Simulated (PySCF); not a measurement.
# CH8B2OSi: NMR shifts at several levels of theory, part 2 of 2

PySCF 2.14.0. Atoms count from 0. The steps go on from the part before.

### 9 NMR shieldings: PBE0/aug-cc-pVDZ

The job: settings as JSON, then the geometry in Å.

```
{"job": {"kind": "nmr", "xc": "PBE0", "basis": "aug-cc-pVDZ", "pop": true}, "charge": 0, "multiplicity": 1}
B      2.474595     1.137933     0.647321
O      1.465434     0.269966     0.613450
B      0.434017    -0.589122     0.560309
C     -0.631521    -0.486410    -0.572721
Si    -2.092533     0.580608    -0.021772
H      3.508777     0.849385     0.087092
H      2.322332     2.185865     1.234707
H      0.355804    -1.407570     1.451720
H     -0.225328    -0.026644    -1.488928
H     -1.049296    -1.476848    -0.816303
H     -1.635933     1.972560     0.276420
H     -3.124901     0.638514    -1.101478
H     -2.724161     0.016134     1.209754
```

Level: GIAO PBE0/aug-cc-pVDZ NMR shielding, non-relativistic, gas phase.

What it wrote:

```text
coarse grid: 10928 points
cycle   1  E = -456.9895244858  dE =  2.420e-01  |g| = 6.072e-01  |ddm| = 8.503e+00
cycle   2  E = -456.8544074753  dE =  1.351e-01  |g| = 1.025e+00  |ddm| = 2.428e+00
cycle   3  E = -457.0631488457  dE = -2.087e-01  |g| = 1.020e-01  |ddm| = 1.289e+00
cycle   4  E = -457.0650759288  dE = -1.927e-03  |g| = 4.023e-02  |ddm| = 2.307e-01
cycle   5  E = -457.0654924910  dE = -4.166e-04  |g| = 6.000e-03  |ddm| = 8.971e-02
cycle   6  E = -457.0655040586  dE = -1.157e-05  |g| = 1.459e-03  |ddm| = 1.865e-02
cycle   7  E = -457.0655046393  dE = -5.807e-07  |g| = 2.590e-04  |ddm| = 4.022e-03
final grid: 99736 points
cycle   8  E = -457.0783527605  dE = -2.162e-05  |g| = 6.509e-03  |ddm| = 1.269e-01
cycle   9  E = -457.0783434836  dE =  9.277e-06  |g| = 9.471e-03  |ddm| = 2.682e-02
cycle  10  E = -457.0783628807  dE = -1.940e-05  |g| = 1.033e-03  |ddm| = 1.391e-02
cycle  11  E = -457.0783631261  dE = -2.455e-07  |g| = 2.267e-04  |ddm| = 2.118e-03
cycle  12  E = -457.0783631374  dE = -1.125e-08  |g| = 4.375e-05  |ddm| = 4.981e-04
cycle  13  E = -457.0783631379  dE = -5.663e-10  |g| = 1.173e-05  |ddm| = 1.467e-04
converged SCF energy = -457.0783631379

GIAO shielding tensors (ppm)
atom      isotropic    diamagn.    paramagn.     s11        s22        s33       span
  0 B       69.857     232.299    -162.442     27.473     68.134    113.963     86.490
  1 O       27.898     359.269    -331.371   -106.616     58.728    131.582    238.198
  2 B       67.943     224.098    -156.155     15.491     77.865    110.474     94.983
  3 C      188.119     199.726     -11.607    173.687    182.687    207.984     34.297
  4 Si     488.732     894.870    -406.138    463.658    478.613    523.926     60.268
  5 H       25.652      28.635      -2.983     25.117     25.543     26.297      1.179
  6 H       25.666      29.389      -3.723     25.001     25.523     26.473      1.472
  7 H       25.606      25.620      -0.015     23.697     24.381     28.739      5.042
  8 H       30.784      32.956      -2.171     27.449     28.532     36.372      8.923
  9 H       30.441      36.109      -5.668     27.142     27.946     36.235      9.093
 10 H       27.459      30.513      -3.054     24.080     25.946     32.351      8.271
 11 H       27.216      28.866      -1.650     24.276     24.947     32.426      8.150
 12 H       27.273      29.232      -1.958     24.381     25.300     32.139      7.758
```

Run time: 29 s. Hardware: 1 thread of Arm Neoverse N1, shared host; peak memory 0.9 GiB.

Key values: δ C3 7.0, B2 42.2, B0 40.3, O1 308.0, H7 5.79, H5 5.74 ppm (means over like atoms).

### 10 NMR shieldings: PBE0/IGLO-III

Same as in step 9 but for these lines:

```diff
@@ -1,2 +1,2 @@
-{"job": {"kind": "nmr", "xc": "PBE0", "basis": "aug-cc-pVDZ", "pop": true}, "charge": 0, "multiplicity": 1}
+{"job": {"kind": "nmr", "xc": "PBE0", "basis": "IGLO-III", "pop": true}, "charge": 0, "multiplicity": 1}
 B      2.474595     1.137933     0.647321
```

Method: GIAO PBE0/IGLO-III NMR shielding, non-relativistic, gas phase.

What it wrote:

```text
coarse grid: 10928 points
cycle   1  E = -457.0585525295  dE =  1.881e-01  |g| = 6.651e-01  |ddm| = 2.276e+00
cycle   2  E = -456.9095999548  dE =  1.490e-01  |g| = 1.106e+00  |ddm| = 7.248e-01
cycle   3  E = -457.1377535276  dE = -2.282e-01  |g| = 1.196e-01  |ddm| = 4.502e-01
cycle   4  E = -457.1400530250  dE = -2.299e-03  |g| = 4.946e-02  |ddm| = 7.050e-02
cycle   5  E = -457.1406289743  dE = -5.759e-04  |g| = 7.872e-03  |ddm| = 3.129e-02
cycle   6  E = -457.1406440107  dE = -1.504e-05  |g| = 1.784e-03  |ddm| = 5.547e-03
cycle   7  E = -457.1406447969  dE = -7.862e-07  |g| = 3.913e-04  |ddm| = 1.104e-03
final grid: 99736 points
cycle   8  E = -457.1471630833  dE = -7.057e-05  |g| = 6.903e-03  |ddm| = 6.154e-02
cycle   9  E = -457.1471536853  dE =  9.398e-06  |g| = 9.846e-03  |ddm| = 7.836e-03
cycle  10  E = -457.1471724704  dE = -1.879e-05  |g| = 1.156e-03  |ddm| = 4.032e-03
cycle  11  E = -457.1471727113  dE = -2.409e-07  |g| = 3.721e-04  |ddm| = 6.710e-04
cycle  12  E = -457.1471727394  dE = -2.807e-08  |g| = 8.637e-05  |ddm| = 2.237e-04
cycle  13  E = -457.1471727414  dE = -2.016e-09  |g| = 1.365e-05  |ddm| = 5.705e-05
cycle  14  E = -457.1471727414  dE = -4.263e-11  |g| = 2.815e-06  |ddm| = 9.214e-06
converged SCF energy = -457.1471727414

GIAO shielding tensors (ppm)
atom      isotropic    diamagn.    paramagn.     s11        s22        s33       span
  0 B       56.279     192.958    -136.678      9.867     54.485    104.486     94.620
  1 O       -1.622     395.665    -397.287   -141.759     30.254    106.639    248.398
  2 B       54.297     191.983    -137.686     -2.141     64.815    100.217    102.358
  3 C      175.234     253.295     -78.061    158.436    169.944    197.321     38.885
  4 Si     421.787     887.780    -465.993    395.263    410.853    459.246     63.983
  5 H       25.814      29.085      -3.271     25.225     25.682     26.534      1.310
  6 H       25.822      29.599      -3.777     25.130     25.612     26.725      1.595
  7 H       25.744      29.497      -3.753     24.003     24.525     28.704      4.701
  8 H       30.812      31.262      -0.450     27.561     28.613     36.263      8.701
  9 H       30.466      29.495       0.971     27.214     28.029     36.155      8.940
 10 H       27.382      29.900      -2.517     24.131     25.983     32.033      7.902
 11 H       27.175      28.663      -1.488     24.387     25.019     32.119      7.731
 12 H       27.191      29.028      -1.837     24.436     25.329     31.809      7.373
```

Wall time 44 s (1 thread of Arm Neoverse N1, shared host); peak memory 0.93 GiB.

In short: δ C3 8.5, B2 45.6, B0 43.7, O1 328.8, H7 5.63, H5 5.56 ppm (means over like atoms).

### 11 Shielding tensors: PBE0/pcSseg-0

Same as in step 10 but for these lines:

```diff
@@ -1,2 +1,2 @@
-{"job": {"kind": "nmr", "xc": "PBE0", "basis": "IGLO-III", "pop": true}, "charge": 0, "multiplicity": 1}
+{"job": {"kind": "nmr", "xc": "PBE0", "basis": "pcSseg-0", "pop": true}, "charge": 0, "multiplicity": 1}
 B      2.474595     1.137933     0.647321
```

With the program's defaults for keys left out, this is: GIAO PBE0/pcSseg-0 NMR shielding, non-relativistic, gas phase.

What it wrote:

```text
coarse grid: 10928 points
cycle   1  E = -456.2877914291  dE =  1.506e-01  |g| = 5.254e-01  |ddm| = 3.257e+00
cycle   2  E = -456.2026661823  dE =  8.513e-02  |g| = 8.540e-01  |ddm| = 1.101e+00
cycle   3  E = -456.3424796524  dE = -1.398e-01  |g| = 8.414e-02  |ddm| = 7.083e-01
cycle   4  E = -456.3438113717  dE = -1.332e-03  |g| = 2.955e-02  |ddm| = 9.749e-02
cycle   5  E = -456.3440282622  dE = -2.169e-04  |g| = 4.719e-03  |ddm| = 3.667e-02
cycle   6  E = -456.3440354736  dE = -7.211e-06  |g| = 7.207e-04  |ddm| = 8.139e-03
final grid: 99736 points
cycle   7  E = -456.3547529410  dE = -1.134e-05  |g| = 4.342e-03  |ddm| = 1.656e-02
cycle   8  E = -456.3547495254  dE =  3.416e-06  |g| = 6.089e-03  |ddm| = 9.981e-03
cycle   9  E = -456.3547575032  dE = -7.978e-06  |g| = 6.764e-04  |ddm| = 5.522e-03
cycle  10  E = -456.3547576004  dE = -9.720e-08  |g| = 1.484e-04  |ddm| = 7.961e-04
cycle  11  E = -456.3547576050  dE = -4.555e-09  |g| = 2.945e-05  |ddm| = 1.550e-04
cycle  12  E = -456.3547576053  dE = -2.904e-10  |g| = 2.721e-06  |ddm| = 5.403e-05
converged SCF energy = -456.3547576053

GIAO shielding tensors (ppm)
atom      isotropic    diamagn.    paramagn.     s11        s22        s33       span
  0 B       59.830     192.722    -132.891      5.440     63.283    110.768    105.328
  1 O       -1.191     408.155    -409.346   -155.598     37.993    114.030    269.628
  2 B       60.149     187.759    -127.610     -0.693     73.516    107.626    108.319
  3 C      189.436     262.489     -73.054    174.566    182.261    211.480     36.914
  4 Si     465.143     879.657    -414.513    426.080    445.324    524.026     97.946
  5 H       26.202      28.509      -2.307     25.726     25.867     27.013      1.287
  6 H       26.167      28.889      -2.721     25.629     25.765     27.108      1.479
  7 H       26.250      28.787      -2.537     23.932     25.150     29.668      5.735
  8 H       32.623      33.679      -1.056     28.384     30.154     39.332     10.947
  9 H       32.256      32.904      -0.648     27.857     29.487     39.425     11.568
 10 H       28.909      29.059      -0.150     24.856     27.796     34.076      9.220
 11 H       28.688      28.882      -0.194     25.130     26.559     34.375      9.246
 12 H       28.737      28.822      -0.086     25.248     27.025     33.937      8.690
```

Run time: 7.3 s. Hardware: 1 thread of Arm Neoverse N1, shared host; peak memory 0.42 GiB.

Key values: δ C3 4.1, B0 45.1, B2 44.7, O1 339.0, H5 6.65, H7 6.58 ppm (means over like atoms).

### 12 Comparing the runs: NMR shifts

Shifts (ppm) of some atoms, chosen among heavy atoms and hydrogens apart, means over like atoms, with basis size and wall time:

```tsv
run	C3	H7	H5	B2	B0	O1	Si4	functions	time
PBE0/6-31G*	6.2	5.86	5.71	41.4	40.1	284.1	-43.8	90	11 s
PBE0/6-311+G(2d,p)	8.4	5.67	5.61	42.8	40.7	319.0	-74.7	191	29 s
PBE0/def2-SVP	6.3	5.51	5.52	44.4	42.5	310.1	-74.8	114	13 s
PBE0/def2-TZVP	8.2	5.68	5.62	43.4	41.4	326.8	-75.2	209	34 s
PBE0/cc-pVDZ	7.7	5.67	5.64	44.4	42.3	315.3	-66.6	114	14 s
PBE0/cc-pVTZ	7.8	5.55	5.49	42.6	40.9	324.6	-69.1	266	49 s
PBE0/aug-cc-pVDZ	7.0	5.79	5.74	42.2	40.3	308.0	-72.0	191	29 s
PBE0/IGLO-III	8.5	5.63	5.56	45.6	43.7	328.8	-76.4	264	44 s
PBE0/pcSseg-0	4.1	6.58	6.65	44.7	45.1	339.0	-116.6	65	7.3 s
```

### 13 What came out

This closing draws on all 2 parts.

| quantity | value |
| --- | --- |
| point group | C1 |
| rotational constants (main isotopes) | 9.40, 1.73, 1.59 GHz |
| 13C shifts against TMS (PBE0/6-31G*) | 6.2 ppm |
| 1H shifts against TMS (PBE0/6-31G*, means over atoms taken as alike) | 5.86, 5.71, 4.22, 0.52 ppm |
| 11B shifts against BF3·OEt2 (PBE0/6-31G*) | 41.4, 40.1 ppm |
| 17O shifts against H2O (PBE0/6-31G*) | 284.1 ppm |
| 29Si shifts against TMS (PBE0/6-31G*) | -43.8 ppm |
| range of the shift of Si4 | -116.6 to -43.8 ppm |

**Reading.** Single values in the summary come from the first run of each kind that ended normally (PBE0/6-31G*), which need not be the best level. Over 5 steps the energy fell by 0.191 eV; of the close pairs, B0–H5 changed most, 1.157 to 1.211 Å. At PBE0/6-31G*: The widest tensor belongs to O1: span 224 ppm, with a paramagnetic part of -345 ppm. In ppm, Si4 moves most: its shift spreads over 72.8 ppm, from -116.6 (PBE0/pcSseg-0) to -43.8 (PBE0/6-31G*). Most of that comes from the computed reference, not from the atom's own shielding.
